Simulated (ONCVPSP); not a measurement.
# Sc: generating and testing an ONCV potential

Aim: build the potential from the settings below, then test how well it stands in for the atom: other configurations, scattering, ghost states and the plane-wave cutoff that it needs.

Program: ONCVPSP 4.0.1. Reference atom: PBE, scalar-relativistic, spherical and spin-unpolarised. All values are calculated.

### Step 1. Settings

The settings as typed:

| Quantity | Value |
| --- | --- |
| element | scandium (Sc, Z = 21) |
| type | optimised norm-conserving Vanderbilt (ONCV) |
| frozen core | [Ne] |
| valence charge | 11 |
| reference configuration | 3s2 3p6 3d1 (charge +2) |
| partial waves | 3s: rc 1.45 bohr, ncon 4, nbas 7, qcut 10.7 1/bohr, 2 projectors, debl 3.5 Ha; 3p: rc 1.20 bohr, ncon 4, nbas 7, qcut 6.6 1/bohr, 1 projector; 3d: rc 1.40 bohr, ncon 3, nbas 8, qcut 7.4 1/bohr, 2 projectors, debl 3.4 Ha; f scattering state at 0.3 Ha: rc 1.45 bohr, ncon 4, nbas 9, qcut 8.9 1/bohr, 1 projector |
| local potential | polynomial inside 1.20 bohr (lpopt 5, dvloc0 0 Ha) |
| core correction | not asked for |

An earlier all-electron run gives the scale for the radii.

All-electron outer shells of the reference configuration (PBE, scalar-relativistic, ld1.x):

```json
{"shell": "3s", "level (eV)": "-70.40", "outermost node (bohr)": "0.42", "outermost maximum (bohr)": "0.92"}
{"shell": "3p", "level (eV)": "-48.95", "outermost node (bohr)": "0.39", "outermost maximum (bohr)": "0.97"}
{"shell": "3d", "level (eV)": "-17.91", "outermost node (bohr)": "–", "outermost maximum (bohr)": "1.08"}
{"shell": "4s", "level (eV)": "-15.89", "outermost node (bohr)": "1.31", "outermost maximum (bohr)": "2.73"}
{"shell": "4p", "level (eV)": "-11.75", "outermost node (bohr)": "1.45", "outermost maximum (bohr)": "3.22"}
```

### Step 2. Generation

Sc.dat

```
# ATOM AND REFERENCE CONFIGURATION
# atsym  z   nc   nv     iexc    psfile
  Sc 21.00    3    3        4      upf
#
#   n    l    f
    1    0    2.00
    2    0    2.00
    2    1    6.00
    3    0    2.00
    3    1    6.00
    3    2    1.00
#
# PSEUDOPOTENTIAL AND OPTIMIZATION
# lmax
    3
#
#   l,   rc,      ep,       ncon, nbas, qcut
    0    1.45    0.00    4    7   10.70
    1    1.20    0.00    4    7    6.60
    2    1.40    0.00    3    8    7.40
    3    1.45    0.30    4    9    8.90
#
# LOCAL POTENTIAL
# lloc, lpopt,  rc(5),   dvloc0
    4    5    1.20    0.00
#
# VANDERBILT-KLEINMAN-BYLANDER PROJECTORs
# l, nproj, debl
    0    2    3.50
    1    1    1.80
    2    2    3.40
    3    1    0.50
#
# MODEL CORE CHARGE
# icmod, fcfact, rcfact
    0    0.00    0.00
#
# LOG DERIVATIVE ANALYSIS
# epsh1, epsh2, depsh
   -4.00    5.00    0.02
#
# OUTPUT GRID
# rlmax, drl
    6.00    0.01
#
# TEST CONFIGURATIONS
# ncnf
    4
# nvcnf
#   n    l    f
    4
    3    0    2.00
    3    1    6.00
    3    2    1.00
    4    0    2.00
#
    4
    3    0    2.00
    3    1    6.00
    3    2    1.00
    4    0    1.00
#
    3
    3    0    2.00
    3    1    6.00
    3    2    0.00
#
    4
    3    0    2.00
    3    1    6.00
    3    2    1.00
    4    1    1.00
#
```

The run is started by

```
$ oncvpsp.x < Sc.dat > Sc.out
```

The output, Sc.out (without the consistency checks and plot data):

```text
ONCVPSP  (Optimized Norm-Conservinng Vanderbilt PSeudopotential)
scalar-relativistic version 4.0.1

#   n    l    f        energy (Ha)
    1    0    2.00    -1.6217493E+02
    2    0    2.00    -1.7999604E+01
    2    1    6.00    -1.4837466E+01
    3    0    2.00    -2.5872222E+00
    3    1    6.00    -1.7989317E+00
    3    2    1.00    -6.5823575E-01

Reference configufation results
  iterations    19
  all-electron total energy (Ha)   -7.63333718D+02

Begin loop to  construct optimized pseudo wave functions
and semi-local pseudopoentials for all angular momenta

   Wellstate for l =  0  n =  5
     eigenvalue =   0.9128
     asymptotic potential =   1.4128
     half-point radius =  2.9608

Calculating optimized projector #   1

 for l=   0

    Fraction of norm inside rc  0.837972
    Optimizing pswf for qcut=  10.70 a_B^-1,  ecut=  57.20 Ha
    Residual kinetic energy error=  4.60D-08 Ha

    Energy error per electron        Cutoff
         Ha          eV             Ha
         0.01000     0.27211       24.04
         0.00100     0.02721       32.27
         0.00010     0.00272       39.00
         0.00001     0.00027       45.05

Calculating optimized projector #   2

 for l=   0

    Fraction of norm inside rc  0.045136
    Optimizing pswf for qcut=  10.70 a_B^-1,  ecut=  57.20 Ha
    Residual kinetic energy error=  1.39D-08 Ha

    Energy error per electron        Cutoff
         Ha          eV             Ha
         0.01000     0.27211       19.39
         0.00100     0.02721       28.85
         0.00010     0.00272       36.75
         0.00001     0.00027       43.47

Calculating optimized projector #   1

 for l=   1

    Fraction of norm inside rc  0.592188
    Optimizing pswf for qcut=   6.59 a_B^-1,  ecut=  21.74 Ha
    Residual kinetic energy error=  4.32D-04 Ha

    Energy error per electron        Cutoff
         Ha          eV             Ha
         0.01000     0.27211       12.38
         0.00100     0.02721       16.57
         0.00010     0.00272       80.06
         0.00001     0.00027      102.12

   Wellstate for l =  2  n =  6
     eigenvalue =   2.7418
     asymptotic potential =   3.2418
     half-point radius =  3.5781

Calculating optimized projector #   1

 for l=   2

    Fraction of norm inside rc  0.496272
    Optimizing pswf for qcut=   7.41 a_B^-1,  ecut=  27.46 Ha
    Residual kinetic energy error=  1.74D-03 Ha

    Energy error per electron        Cutoff
         Ha          eV             Ha
         0.01000     0.27211       22.83
         0.00100     0.02721       36.30
         0.00010     0.00272      134.53

Calculating optimized projector #   2

 for l=   2

    Fraction of norm inside rc  0.055044
    Optimizing pswf for qcut=   7.41 a_B^-1,  ecut=  27.46 Ha
    Residual kinetic energy error=  7.57D-03 Ha

    Energy error per electron        Cutoff
         Ha          eV             Ha
         0.01000     0.27211       26.53
         0.00100     0.02721       53.73
         0.00010     0.00272      161.18
         0.00001     0.00027      255.95

   Wellstate for l =  3  n =  4
     eigenvalue =   0.3000
     asymptotic potential =   0.8000
     half-point radius =  3.8033

Calculating optimized projector #   1

 for l=   3

    Fraction of norm inside rc  0.016541
    Optimizing pswf for qcut=   8.91 a_B^-1,  ecut=  39.68 Ha
    Residual kinetic energy error=  3.71D-07 Ha

    Energy error per electron        Cutoff
         Ha          eV             Ha
         0.01000     0.27211        5.92
         0.00100     0.02721       13.85
         0.00010     0.00272       23.10
         0.00001     0.00027       30.74

Construct Vanderbilt / Kleinmman-Bylander projectors

B matrix Hermiticity error, ll=   0
   1   2   -2.5111E-04

  Orthonormal projector coefficients  1.3371E+01  1.0281E+00

B matrix Hermiticity error, ll=   2
   1   2    1.4168E-04

  Orthonormal projector coefficients -7.0045E+00 -2.3491E+00

Pseudoatom total energy  -45.756312

Diagnostic tests using Vanderbilt-Kleinman-Bylander pseudopotentials
  1 or more projectors used as specified by nproj input data

   l    rcore       rmatch      e in        delta e   norm test  slope test

   0   1.4528849   1.4969976  -2.5872222  -0.0000038   1.0000965   1.0001046
   0   1.4528849   1.4969976   0.9127778   0.0000480   1.0002530   1.0002530

   1   1.2069625   1.2436085  -1.7989317  -0.0000174   0.9999977   1.0000281

   2   1.4016620   1.4442195  -0.6582358  -0.0001933   0.9999032   0.9987866
   2   1.4016620   1.4442195   2.7417643  -0.0006321   1.0004818   1.0004818

   3   1.4528849   1.4969976   0.3000000   0.0000538   1.0000046   1.0000046

 Testing for bound ghosts
   n   l    E NL Schr. Eq   E Basis Diag.   E Cutoff

   1   0       -2.587226       -2.587202     89.51

   2   1       -1.798949       -1.796835    105.66

   3   2       -0.658429       -0.645437    174.97

   4   3       -0.142457        0.345384    182.22

 Testing for highly-localized positive-energy ghosts
       l    <radius>/rc     E Basis Diag.   E Cutoff

Test configuration 0

   n   l     f        eae           eps        diff
   1   0  2.0000 -162.17493495
   2   0  2.0000  -17.99960394
   2   1  6.0000  -14.83746569
   3   0  2.0000   -2.58722222   -2.58722601   -3.79D-06
   3   1  6.0000   -1.79893168   -1.79894910   -1.74D-05
   3   2  1.0000   -0.65823575   -0.65842907   -1.93D-04

    Total energies and differences
      AE_ref= -7.63333718D+02  AE_tst= -7.63333718D+02  dif=  0.00D+00
      PS_ref= -4.57563122D+01  PS_tst= -4.57563122D+01  dif= -2.84D-14
      PSP excitation error=  2.84D-14

Test configuration 1

   n   l     f        eae           eps        diff
   1   0  2.0000 -161.59672778
   2   0  2.0000  -17.43126625
   2   1  6.0000  -14.26828191
   3   0  2.0000   -2.02264824   -2.02230946    3.39D-04
   3   1  6.0000   -1.23568018   -1.23550048    1.80D-04
   3   2  1.0000   -0.11882432   -0.11886207   -3.77D-05
   4   0  2.0000   -0.15372740   -0.15373586   -8.46D-06

    Total energies and differences
      AE_ref= -7.63333718D+02  AE_tst= -7.64056381D+02  dif= -7.23D-01
      PS_ref= -4.57563122D+01  PS_tst= -4.64790247D+01  dif= -7.23D-01
      PSP excitation error=  4.97D-05

Test configuration 2

   n   l     f        eae           eps        diff
   1   0  2.0000 -161.85843306
   2   0  2.0000  -17.68871219
   2   1  6.0000  -14.52609926
   3   0  2.0000   -2.27982166   -2.27963784    1.84D-04
   3   1  6.0000   -1.49277546   -1.49268269    9.28D-05
   3   2  1.0000   -0.36630113   -0.36641433   -1.13D-04
   4   0  1.0000   -0.35748841   -0.35749015   -1.74D-06

    Total energies and differences
      AE_ref= -7.63333718D+02  AE_tst= -7.63802925D+02  dif= -4.69D-01
      PS_ref= -4.57563122D+01  PS_tst= -4.62255474D+01  dif= -4.69D-01
      PSP excitation error=  2.87D-05

Test configuration 3

   n   l     f        eae           eps        diff
   1   0  2.0000 -162.79307468
   2   0  2.0000  -18.65147297
   2   1  6.0000  -15.48645551
   3   0  2.0000   -3.17624219   -3.17229068    3.95D-03
   3   1  6.0000   -2.37409756   -2.37102228    3.08D-03

    Total energies and differences
      AE_ref= -7.63333718D+02  AE_tst= -7.62419769D+02  dif=  9.14D-01
      PS_ref= -4.57563122D+01  PS_tst= -4.48439761D+01  dif=  9.12D-01
      PSP excitation error=  1.61D-03

Test configuration 4

   n   l     f        eae           eps        diff
   1   0  2.0000 -161.90366321
   2   0  2.0000  -17.73305867
   2   1  6.0000  -14.57040465
   3   0  2.0000   -2.32428256   -2.32360815    6.74D-04
   3   1  6.0000   -1.53670243   -1.53612836    5.74D-04
   3   2  1.0000   -0.40496673   -0.40468110    2.86D-04
   4   1  1.0000   -0.25414526   -0.25437501   -2.30D-04

    Total energies and differences
      AE_ref= -7.63333718D+02  AE_tst= -7.63676872D+02  dif= -3.43D-01
      PS_ref= -4.57563122D+01  PS_tst= -4.60999117D+01  dif= -3.44D-01
      PSP excitation error=  4.46D-04
```

It took 2.6 s on 1 thread of Intel Xeon 6975P-C, shared host.

Partial waves on a coarse radial grid (AE all-electron, PS pseudo):

```csv
r (bohr),3s AE,3s PS
0.072,0.1690,0.0275
0.145,-0.3241,0.0671
0.217,-0.5512,0.1266
0.290,-0.4869,0.2124
0.362,-0.2537,0.3213
0.435,0.0467,0.4505
0.507,0.3382,0.5869
0.580,0.5926,0.7227
0.652,0.7895,0.8431
0.725,0.9322,0.9425
0.798,1.0222,1.0132
0.870,1.0666,1.0527
0.942,1.0756,1.0635
1.015,1.0571,1.0489
1.088,1.0182,1.0137
1.160,0.9662,0.9641
1.232,0.9056,0.9048
1.305,0.8394,0.8392
1.378,0.7714,0.7713
1.450,0.7047,0.7046
1.522,0.6400,0.6399
1.595,0.5774,0.5774
1.668,0.5186,0.5186
1.740,0.4647,0.4647
1.812,0.4150,0.4150
1.885,0.3690,0.3690
```

### Step 3. Transferability, from the output's test configurations

Excitation and ionisation energies from 3s2 3p6 3d1, with the error of the potential.

```csv
valence configuration,charge,ΔE all-electron (eV),error AE − PS (meV)
3s2 3p6 3d1 4s2,0,-19.665,+1.4
3s2 3p6 3d1 4s1,+1,-12.768,+0.8
3s2 3p6 3d0,+3,24.870,+44
3s2 3p6 3d1 4p1,+1,-9.338,+12
```

### Step 4. Logarithmic derivatives

Taken from the files of the generation run. The phase is arctan(r·R′/R) of the radial function R, unwrapped, with energies in Ha. A pole is an energy at which the radial function vanishes at the test radius. The pseudo phase is shifted by a multiple of π to meet the all-electron one at the reference energy. Levels narrower than the energy grid can be missing from the poles. The last column is the largest difference on the grid between −0.5 and +0.5 Ha.

| channel | radius (bohr) | reference (Ha) | poles AE | poles PS | window around the reference with phases within 0.05 rad (Ha) | largest difference near zero (rad) |
| --- | --- | --- | --- | --- | --- | --- |
| s | 1.47 | -2.59 | -1.48 | -1.48 | the whole range | 0.000 |
| p | 1.22 | -1.80 | 1.07 | 0.98 | below 3.6 | 0.005 |
| d | 1.42 | -0.66 | 0.86 | 0.87 | the whole range | 0.000 |
| f | 1.47 | 0.30 | none | none | the whole range | 0.000 |

Phases (rad) along the scan:

```csv
E (Ha),p AE,p PS,s AE,s PS
-3.98,0.603,0.595,0.591,0.591
-3.50,0.285,0.277,-0.106,-0.107
-3.02,-0.162,-0.169,-0.892,-0.892
-2.54,-0.615,-0.617,-1.268,-1.268
-2.06,-0.941,-0.941,-1.447,-1.447
-1.58,-1.149,-1.149,-1.553,-1.553
-1.10,-1.284,-1.285,-1.630,-1.630
-0.62,-1.378,-1.380,-1.694,-1.694
-0.14,-1.448,-1.451,-1.757,-1.757
0.34,-1.503,-1.508,-1.825,-1.825
0.82,-1.549,-1.556,-1.911,-1.911
1.30,-1.590,-1.599,-2.031,-2.031
1.78,-1.627,-1.640,-2.223,-2.223
2.26,-1.663,-1.682,-2.567,-2.568
2.74,-1.700,-1.726,-3.146,-3.147
3.22,-1.740,-1.777,-3.731,-3.733
3.70,-1.784,-1.840,-4.081,-4.084
4.18,-1.836,-1.923,-4.272,-4.275
4.66,-1.903,-2.046,-4.387,-4.389
```

### Step 5. Plane-wave cutoff and ghosts

From the same output: the cutoffs (Ha) at which the residual kinetic energy of the hardest occupied pseudo-wave falls to 1 and 0.1 mHa per electron are 36 Ha and 135 Ha.

The program's own ghost test: no bound ghost flagged; no localised positive-energy state flagged.

Cutoff (Ha) at which the first wave of each channel reaches a given error (Ha per electron):

```csv
error,s,p,d,f
1.0e-02,24.0,12.4,22.8,5.9
3.2e-03,28.2,14.2,26.0,9.5
1.0e-03,32.3,16.6,36.3,13.8
3.2e-04,35.7,29.2,95.2,18.5
1.0e-04,39.0,80.1,134.5,23.1
3.2e-05,42.2,93.3,186.2,27.2
```

### Step 6. Summary of results

```
                                                quantity                     value
  cutoffs for 1 and 0.1 mHa per electron, occupied waves          36 Ha and 135 Ha
                                            bound ghosts                none found
                                          GHOST(+) flags        none at low energy
                            largest test error (AE − PS)  +44 meV, for 3s2 3p6 3d0
largest phase difference near zero energy, channels read                 0.005 rad
```

In words: By total energies transferability is fair: the largest error is 44 meV on 24.9 eV, for 3s2 3p6 3d0. It counts as hard, with 36 Ha needed at the looser tolerance. The tighter tolerance needs 135 Ha, and converged work needs a cutoff nearer that. It is free of bound ghosts as far as tested. Near zero energy the phases of the channels with partial waves agree within 0.005 rad. These are tests on the free atom; a crystal test is still owed.
